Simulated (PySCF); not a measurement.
# C5H6FN: runs on many settings

Which settings matter for C5H6FN (`Cn1ccc(F)c1`), and how do bad ones show?

Computed with PySCF 2.14.0, with density-fitted response routines of our own, on a single molecule, in the gas phase or a continuum. Atoms are numbered from 0 throughout.

## 1. The starting structure

13 atoms, charge 0, multiplicity 1; geometry from: GFN2-xTB.

Bonds of the start (Å): C0–N1 1.44, N1–C2 1.36, C2–C3 1.37, C3–C4 1.40, C4–F5 1.35, C4–C6 1.37, C6–N1 1.36, C0–H7 1.09, C0–H8 1.09, C0–H9 1.09, C2–H10 1.07, C3–H11 1.07, C6–H12 1.07.

## 2. J couplings: WP04/6-31++G**

What the job is given:

```
{"job": {"kind": "j", "xc": "WP04", "basis": "6-31++G**", "scf": {"conv": 1e-11}}, "charge": 0, "multiplicity": 1}
C     -1.875051    -0.119695    -0.068205
N     -0.444597    -0.021737     0.003546
C      0.265056     1.133312     0.012284
C      1.604391     0.841012     0.044626
C      1.685051    -0.560199     0.051821
F      2.819245    -1.282984     0.088836
C      0.416140    -1.074720     0.023103
H     -2.192289    -1.101780     0.278448
H     -2.333137     0.643401     0.561613
H     -2.226971     0.017882    -1.094760
H     -0.225393     2.086525    -0.001924
H      2.422289     1.530978     0.064331
H      0.080879    -2.091507     0.018551
```

With the program's defaults for keys left out, this is: WP04/6-31++G** indirect spin-spin coupling, non-relativistic, gas phase.

Command:

```console
$ OMP_NUM_THREADS=1 python probes_run.py task.json out
```

The driver reads the jobs from task.json and runs them one after another.

The program printed:

```text
final grid: 110872 points
cycle   1  E = -356.3156548736  dE =  1.182e+00  |g| = 7.136e-01  |ddm| = 5.216e+00
cycle   2  E = -356.2526905722  dE =  6.296e-02  |g| = 9.547e-01  |ddm| = 2.470e+00
cycle   3  E = -356.4189685945  dE = -1.663e-01  |g| = 1.372e-01  |ddm| = 1.522e+00
cycle   4  E = -356.4226491201  dE = -3.681e-03  |g| = 3.978e-02  |ddm| = 2.773e-01
cycle   5  E = -356.4229233333  dE = -2.742e-04  |g| = 2.189e-02  |ddm| = 1.145e-01
cycle   6  E = -356.4230352549  dE = -1.119e-04  |g| = 4.254e-03  |ddm| = 2.825e-02
cycle   7  E = -356.4230386384  dE = -3.384e-06  |g| = 1.841e-03  |ddm| = 8.441e-03
cycle   8  E = -356.4230394824  dE = -8.440e-07  |g| = 2.612e-04  |ddm| = 2.425e-03
cycle   9  E = -356.4230394949  dE = -1.252e-08  |g| = 1.341e-04  |ddm| = 5.939e-04
cycle  10  E = -356.4230394995  dE = -4.619e-09  |g| = 3.260e-05  |ddm| = 2.597e-04
cycle  11  E = -356.4230394998  dE = -2.492e-10  |g| = 1.382e-05  |ddm| = 8.438e-05
cycle  12  E = -356.4230394998  dE = -4.206e-11  |g| = 7.088e-07  |ddm| = 2.158e-05
cycle  13  E = -356.4230394998  dE =  1.705e-12  |g| = 2.400e-07  |ddm| = 3.253e-06
converged SCF energy = -356.4230394998

Indirect spin-spin couplings (Hz)
  i      j    bonds     total        FC       PSO       DSO        SD
  0 C    1 N    1    -19.648   -18.961    -0.019    -0.113    -0.555
  0 C    2 C    2      1.294     1.575    -0.236    -0.045         -
  0 C    3 C    3      2.011     2.067     0.047    -0.103         -
  0 C    4 C    3      3.493     3.502     0.075    -0.085         -
  0 C    5 F    4     -0.471    -0.210    -0.171    -0.294     0.204
  0 C    6 C    2      2.222     2.478    -0.217    -0.039         -
  0 C    7 H    1    163.209   162.020     0.496     0.693         -
  0 C    8 H    1    163.773   162.598     0.486     0.688         -
  0 C    9 H    1    163.230   162.081     0.467     0.682         -
  0 C   10 H    3      1.904     1.924     0.016    -0.036         -
  0 C   11 H    4      0.665     0.809     0.269    -0.413         -
  0 C   12 H    3      1.685     1.695     0.032    -0.042         -
  1 N    2 C    1    -22.602   -25.403     3.180    -0.131    -0.248
  1 N    3 C    2     -2.077    -1.823     0.151    -0.008    -0.397
  1 N    4 C    2     -7.002    -5.993    -0.426    -0.027    -0.556
  1 N    5 F    3     -0.241    -2.351     2.604     0.141    -0.634
  1 N    6 C    1    -24.959   -27.533     2.774    -0.135    -0.066
  1 N    7 H    2      1.765     1.887    -0.112     0.009    -0.019
  1 N    8 H    2      1.566     1.673    -0.107     0.011    -0.011
  1 N    9 H    2      1.658     1.744    -0.113     0.017     0.010
  1 N   10 H    2     -1.762    -2.343     0.458     0.105     0.019
  1 N   11 H    3     -4.171    -4.264    -0.108     0.222    -0.019
  1 N   12 H    2     -2.123    -2.583     0.349     0.103     0.007
  2 C    3 C    1     90.702    96.621    -6.184     0.266         -
  2 C    4 C    2      4.724     4.347     0.324     0.053         -
  2 C    5 F    3      2.201     6.219    -2.004    -0.384    -1.630
  2 C    6 C    2      4.117     4.311    -0.186    -0.008         -
  2 C    7 H    3      4.630     4.915     0.240    -0.525         -
  2 C    8 H    3      1.919     2.044    -0.168     0.043         -
  2 C    9 H    3      0.783     0.937     0.009    -0.163         -
  2 C   10 H    1    205.620   204.343     0.238     1.040         -
  2 C   11 H    2      2.729     3.922    -0.787    -0.406         -
  2 C   12 H    3      3.107     3.461     0.295    -0.649         -
  3 C    4 C    1     89.519    93.879    -4.686     0.326         -
  3 C    5 F    2     10.580    19.987   -11.192    -0.149     1.934
  3 C    6 C    2      6.042     6.075    -0.041     0.008         -
  3 C    7 H    4      0.318     0.497     0.215    -0.394         -
  3 C    9 H    4      0.232     0.358     0.185    -0.311         -
  3 C   10 H    2      2.589     3.755    -0.714    -0.451         -
  3 C   11 H    1    191.256   189.922     0.370     0.964         -
  3 C   12 H    3      4.435     4.726     0.311    -0.602         -
  4 C    5 F    1   -177.942  -193.548     8.019     1.079     6.509
  4 C    6 C    1    106.846   112.659    -6.153     0.340         -
  4 C    7 H    4     -0.154    -0.128     0.223    -0.249         -
  4 C    8 H    4      0.605     0.709     0.216    -0.320         -
  4 C    9 H    4      0.283     0.355     0.196    -0.268         -
  4 C   10 H    3      9.363     9.515     0.361    -0.513         -
  4 C   11 H    2     -3.749    -2.874    -0.612    -0.263         -
  4 C   12 H    2     -1.708    -0.544    -0.841    -0.323         -
  5 F    6 C    2     20.880    29.458   -13.093    -0.128     4.643
  5 F    7 H    5     -0.396     0.398     0.078    -0.811    -0.061
  5 F    8 H    5      0.676     1.309     0.492    -1.112    -0.014
  5 F    9 H    5      0.158     0.720     0.396    -0.971     0.013
  5 F   10 H    4      2.925     4.391     0.074    -1.654     0.115
  5 F   11 H    3     -2.543    -0.035    -1.549    -0.513    -0.446
  5 F   12 H    3     -5.346    -2.950    -1.446    -0.543    -0.407
  6 C    7 H    3      2.468     2.545    -0.212     0.135         -
  6 C    8 H    3      3.564     3.812     0.211    -0.459         -
  6 C    9 H    3      0.601     0.772     0.083    -0.253         -
  6 C   10 H    3      1.127     1.522     0.250    -0.644         -
  6 C   11 H    3      3.265     3.525     0.326    -0.586         -
  6 C   12 H    1    207.199   205.858     0.231     1.110         -
  7 H    8 H    2    -18.916   -18.252     1.988    -2.651         -
  7 H    9 H    2    -17.631   -17.025     2.014    -2.620         -
  7 H   10 H    4     -0.842    -0.265     1.248    -1.826         -
  7 H   11 H    5     -0.194     0.315     1.047    -1.555         -
  7 H   12 H    4      0.244    -0.250    -0.990     1.483         -
  8 H    9 H    2    -16.687   -16.098     2.041    -2.630         -
  8 H   11 H    5     -0.721    -0.339     0.800    -1.182         -
  8 H   12 H    4     -0.771    -0.278     1.097    -1.591         -
  9 H   10 H    4     -0.602    -0.530     0.156    -0.228         -
  9 H   11 H    5     -0.987    -0.573     0.855    -1.269         -
  9 H   12 H    4     -0.569    -0.346     0.518    -0.741         -
 10 H   11 H    3      3.402     3.854     0.632    -1.085         -
 10 H   12 H    4      2.371     3.174     1.588    -2.392         -
 11 H   12 H    4      0.901     1.720     1.503    -2.322         -
```

Run time: 44 s. Hardware: 1 thread of Arm Neoverse N1, shared host; peak memory 0.71 GiB.

The basis is not made for couplings: without tight functions at the nuclei these values are rough.

Couplings of 1 Hz or more, nine at most for each number of bonds, with means over like pairs (isotopes 13C, 19F, 1H, 15N):

```
   pair  bonds  J (Hz)  Fermi contact (Hz)  dihedral (°)
 C6–H12      1   207.2               205.9             –
 C2–H10      1   205.6               204.3             –
 C3–H11      1   191.3               189.9             –
  C4–F5      1  -177.9              -193.5             –
  C0–H7      1   163.4               162.2             –
  C4–C6      1   106.8               112.7             –
  C2–C3      1    90.7                96.6             –
  C3–C4      1    89.5                93.9             –
  N1–C6      1   -25.0               -27.5             –
  F5–C6      2    20.9                29.5             –
  H7–H8      2   -17.7               -17.1             –
  C3–F5      2    10.6                20.0             –
  N1–C4      2    -7.0                -6.0             –
  C3–C6      2     6.0                 6.1             –
  C2–C4      2     4.7                 4.3             –
  C2–C6      2     4.1                 4.3             –
 C4–H11      2    -3.7                -2.9             –
 C2–H11      2     2.7                 3.9             –
 C4–H10      3     9.4                 9.5           180
 F5–H12      3    -5.3                -3.0             0
 C3–H12      3     4.4                 4.7           180
 N1–H11      3    -4.2                -4.3          -180
  C0–C4      3     3.5                 3.5           178
H10–H11      3     3.4                 3.9             0
 C6–H11      3     3.3                 3.5           180
 C2–H12      3     3.1                 3.5          -180
 F5–H11      3    -2.5                 0.0             0
 F5–H10      4     2.9                 4.4             –
H10–H12      4     2.4                 3.2             –
```

The spin-dipole term was solved for some atoms only; pairs without it lack that part.

Quadrupole couplings from the field gradients of the same density:

```
atom  isotope  eQq/h (MHz)     η
  N1      14N       -3.578  0.17
```

## 3. Spin-spin couplings: mPW1PW91/pcSseg-1

Same as in step 2 but for these lines:

```diff
@@ -1,2 +1,2 @@
-{"job": {"kind": "j", "xc": "WP04", "basis": "6-31++G**", "scf": {"conv": 1e-11}}, "charge": 0, "multiplicity": 1}
+{"job": {"kind": "j", "xc": "mPW1PW91", "basis": "pcSseg-1", "scf": {"conv": 0.001, "max_cycle": 69}}, "charge": 0, "multiplicity": 5}
 C     -1.875051    -0.119695    -0.068205
```

With the program's defaults for keys left out, this is: mPW1PW91/pcSseg-1.

The program printed:

```text
NotImplementedError: this response code serves closed shells only; the SCF ended at -348.23818578 Eh with <S^2> = 6.0130
```

Wall time 14 s (1 thread of Arm Neoverse N1, shared host).

Why it failed: The input makes an open shell, and this response code serves closed shells alone. Cure: restore the closed-shell charge and spin, or use an unrestricted response code.

## 4. Spin-spin couplings: PBE0/6-31G

Same as in step 3 but for these lines:

```diff
@@ -1,2 +1,2 @@
-{"job": {"kind": "j", "xc": "mPW1PW91", "basis": "pcSseg-1", "scf": {"conv": 0.001, "max_cycle": 69}}, "charge": 0, "multiplicity": 5}
+{"job": {"kind": "j", "xc": "PBE0", "basis": "6-31G", "scf": {"aux": "def2-qzvpp-jkfit"}}, "charge": 0, "multiplicity": 1}
 C     -1.875051    -0.119695    -0.068205
```

Method: PBE0/6-31G indirect spin-spin coupling, non-relativistic, gas phase.

The program printed:

```text
final grid: 110872 points
cycle   1  E = -348.1795472626  dE =  1.423e+00  |g| = 4.766e-01  |ddm| = 3.651e+00
cycle   2  E = -348.1561711961  dE =  2.338e-02  |g| = 6.258e-01  |ddm| = 1.318e+00
cycle   3  E = -348.2281474342  dE = -7.198e-02  |g| = 7.518e-02  |ddm| = 7.240e-01
cycle   4  E = -348.2293408499  dE = -1.193e-03  |g| = 3.053e-02  |ddm| = 1.146e-01
cycle   5  E = -348.2295451699  dE = -2.043e-04  |g| = 1.218e-02  |ddm| = 4.444e-02
cycle   6  E = -348.2295832980  dE = -3.813e-05  |g| = 1.603e-03  |ddm| = 1.404e-02
cycle   7  E = -348.2295837475  dE = -4.495e-07  |g| = 6.713e-04  |ddm| = 2.286e-03
cycle   8  E = -348.2295838566  dE = -1.091e-07  |g| = 8.586e-05  |ddm| = 7.727e-04
cycle   9  E = -348.2295838580  dE = -1.417e-09  |g| = 4.704e-05  |ddm| = 1.515e-04
cycle  10  E = -348.2295838587  dE = -6.399e-10  |g| = 5.600e-06  |ddm| = 6.518e-05
converged SCF energy = -348.2295838587

Indirect spin-spin couplings (Hz)
  i      j    bonds     total        FC       PSO       DSO        SD
  0 C    1 N    1    -17.881   -17.133    -0.133    -0.114    -0.501
  0 C    2 C    2      0.838     1.128    -0.248    -0.043         -
  0 C    3 C    3      1.950     2.047     0.004    -0.102         -
  0 C    4 C    3      3.372     3.418     0.038    -0.084         -
  0 C    5 F    4     -0.904    -0.511    -0.280    -0.285     0.172
  0 C    6 C    2      1.547     1.813    -0.228    -0.037         -
  0 C    7 H    1    149.686   148.155     0.717     0.814         -
  0 C    8 H    1    150.407   148.886     0.713     0.808         -
  0 C    9 H    1    150.817   149.319     0.700     0.798         -
  0 C   10 H    3      2.853     2.886    -0.003    -0.030         -
  0 C   11 H    4      0.492     0.761     0.137    -0.405         -
  0 C   12 H    3      2.607     2.628     0.014    -0.035         -
  1 N    2 C    1    -19.277   -21.993     3.075    -0.136    -0.224
  1 N    3 C    2     -2.208    -2.000     0.155    -0.010    -0.352
  1 N    4 C    2     -7.710    -6.788    -0.405    -0.028    -0.488
  1 N    5 F    3      0.811    -1.571     2.924     0.132    -0.674
  1 N    6 C    1    -21.599   -24.081     2.679    -0.139    -0.058
  1 N    7 H    2      2.015     2.153    -0.119    -0.000    -0.019
  1 N    8 H    2      1.858     1.996    -0.126     0.003    -0.014
  1 N    9 H    2      2.037     2.186    -0.155     0.008    -0.003
  1 N   10 H    2     -1.326    -1.929     0.489     0.091     0.023
  1 N   11 H    3     -4.755    -4.952    -0.016     0.214    -0.000
  1 N   12 H    2     -1.519    -2.000     0.383     0.091     0.008
  2 C    3 C    1     87.224    92.796    -5.848     0.276         -
  2 C    4 C    2      2.297     1.892     0.350     0.055         -
  2 C    5 F    3     -0.534     3.933    -2.156    -0.362    -1.948
  2 C    6 C    2      3.461     3.692    -0.227    -0.003         -
  2 C    7 H    3      6.108     6.567     0.050    -0.509         -
  2 C    8 H    3      2.822     2.966    -0.194     0.050         -
  2 C    9 H    3      1.005     1.240    -0.081    -0.153         -
  2 C   10 H    1    178.486   176.840     0.492     1.154         -
  2 C   11 H    2      0.495     1.712    -0.840    -0.377         -
  2 C   12 H    3      4.014     4.577     0.065    -0.628         -
  3 C    4 C    1     83.340    87.489    -4.481     0.332         -
  3 C    5 F    2     14.028    24.253   -12.249    -0.115     2.138
  3 C    6 C    2      4.673     4.700    -0.038     0.012         -
  3 C    7 H    4      0.249     0.544     0.090    -0.385         -
  3 C    9 H    4      0.198     0.423     0.079    -0.304         -
  3 C   10 H    2      0.284     1.487    -0.782    -0.420         -
  3 C   11 H    1    169.736   168.033     0.625     1.079         -
  3 C   12 H    3      5.448     5.915     0.116    -0.582         -
  4 C    5 F    1   -227.370  -243.448     7.790     1.210     7.077
  4 C    6 C    1    103.326   108.859    -5.882     0.349         -
  4 C    7 H    4     -0.174    -0.075     0.144    -0.243         -
  4 C    8 H    4      0.421     0.611     0.122    -0.313         -
  4 C    9 H    4      0.155     0.307     0.110    -0.262         -
  4 C   10 H    3     10.249    10.556     0.190    -0.497         -
  4 C   11 H    2     -5.659    -4.741    -0.682    -0.236         -
  4 C   12 H    2     -3.825    -2.646    -0.886    -0.293         -
  5 F    6 C    2     24.643    34.480   -14.686    -0.093     4.942
  5 F    7 H    5     -0.295     0.546     0.008    -0.777    -0.073
  5 F    8 H    5      0.492     1.302     0.281    -1.072    -0.019
  5 F    9 H    5      0.257     0.986     0.214    -0.934    -0.009
  5 F   10 H    4      2.640     4.287    -0.134    -1.588     0.076
  5 F   11 H    3     -3.540    -1.098    -1.546    -0.425    -0.472
  5 F   12 H    3     -7.113    -4.870    -1.332    -0.453    -0.458
  6 C    7 H    3      3.666     3.727    -0.201     0.140         -
  6 C    8 H    3      4.633     5.031     0.046    -0.444         -
  6 C    9 H    3      0.793     1.059    -0.023    -0.242         -
  6 C   10 H    3      1.861     2.442     0.041    -0.622         -
  6 C   11 H    3      4.155     4.589     0.133    -0.567         -
  6 C   12 H    1    181.414   179.621     0.570     1.223         -
  7 H    8 H    2    -20.901   -19.434     0.923    -2.389         -
  7 H    9 H    2    -19.973   -18.626     1.007    -2.354         -
  7 H   10 H    4     -1.438    -0.293     0.620    -1.765         -
  7 H   11 H    5     -0.679     0.292     0.547    -1.518         -
  7 H   12 H    4      0.533    -0.319    -0.627     1.478         -
  8 H    9 H    2    -19.210   -17.905     1.058    -2.362         -
  8 H   10 H    4      0.186    -0.364    -0.492     1.042         -
  8 H   11 H    5     -1.070    -0.334     0.417    -1.153         -
  8 H   12 H    4     -1.300    -0.316     0.550    -1.534         -
  9 H   10 H    4     -0.839    -0.644     0.001    -0.196         -
  9 H   11 H    5     -1.364    -0.564     0.439    -1.239         -
  9 H   12 H    4     -0.907    -0.433     0.225    -0.699         -
 10 H   11 H    3      4.026     4.784     0.245    -1.004         -
 10 H   12 H    4      1.354     2.899     0.780    -2.325         -
```

Wall time 16 s (1 thread of Arm Neoverse N1, shared host).

This basis has no tight s functions, so the Fermi-contact terms are rough.

This run: J(C4,F5) -227.4 Hz, J(C6,H12) 181.4 Hz, J(C2,H10) 178.5 Hz (means over like pairs).

[end of part 1 of 2]
